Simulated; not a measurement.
What does this script print? It uses the Python package of the program (0.2.0).

Script `c2h3cl2si.py`:
```python
"""Vertical ionisation energy and electron affinity of C2H3Cl2Si."""

import dft as az

BASIS = "def2-SVPD"
XC = "hf"


def energy(molecule, charge=0, unpaired=0):
    calc = molecule.calculation().basis(gaussian=BASIS).functional(XC).accuracy("medium")
    if charge:
        calc = calc.charge(charge)
    if unpaired:
        calc = calc.spin("collinear", total=unpaired)
    return calc.run(threads=1).report["free_energy_ev"]

geometry_ang = [
    ("C", (-0.4501, 1.4126, 0.8747)),
    ("C", (-0.2022, 0.193, 0.776)),
    ("Si", (0.2324, -0.5638, -0.806)),
    ("Cl", (-0.9709, -2.0984, -1.0415)),
    ("Cl", (2.096, -1.4095, -0.4708)),
    ("H", (-0.7474, 2.5084, 0.9453)),
    ("H", (-0.192, -0.437, 1.6574)),
    ("H", (0.3263, 0.3376, -1.9909)),
]
mol = az.Crystal.molecule()
for symbol, xyz in geometry_ang:
    mol = mol.atom(symbol, xyz)

# delta-SCF style differences, no relaxation
parent = energy(mol, 0, 1)
cation = energy(mol, 1, 0)
print(f"E(N)   = {parent:.5f} eV")
print(f"E(N-1) = {cation:.5f} eV  (0 unpaired)")
print(f"vertical ionisation energy {cation - parent:.3f} eV")
anion = energy(mol, -1, 0)
print(f"E(N+1) = {anion:.5f} eV  (0 unpaired)")
print(f"vertical electron affinity {parent - anion:.3f} eV" + ("" if anion < parent else " (unbound in this basis)"))
print(f"fundamental gap IP - EA = {cation + anion - 2 * parent:.3f} eV")
```

```console
$ python c2h3cl2si.py
E(N)   = -34966.48028 eV
E(N-1) = -34958.70804 eV  (0 unpaired)
vertical ionisation energy 7.772 eV
E(N+1) = -34965.14873 eV  (0 unpaired)
vertical electron affinity -1.332 eV (unbound in this basis)
fundamental gap IP - EA = 9.104 eV
```

At this unrelaxed geometry removing an electron costs 7.77 eV and an added one is unbound in this basis (by 1.33 eV).

What to keep in mind:
- These settings explore the input space; basis and method may be short of convergence.
- The geometry is a force-field or estimated start, not a minimum of this method, and the basis set is short of its limit. All parts are taken at fixed geometry, without zero-point energy. At an unrelaxed start these energies can be a whole eV from those at the minimum, and a small affinity can change sign.
- The species is open-shell (spin multiplicity 2).
- The expectation value of S² is noticeably off S(S+1) in at least one run, so that state is spin-contaminated.
- Hartree-Fock leaves correlation out, so bond, atomisation and ionisation energies come out well too low.
- Only the spin states typed were run; another state of an ion can lie lower, by up to an eV or two.
- Hardware and time: 16 s on 1 thread of Intel(R) Xeon(R) Processor @ 2.30GHz (shared host), peak memory 0.51 GiB.
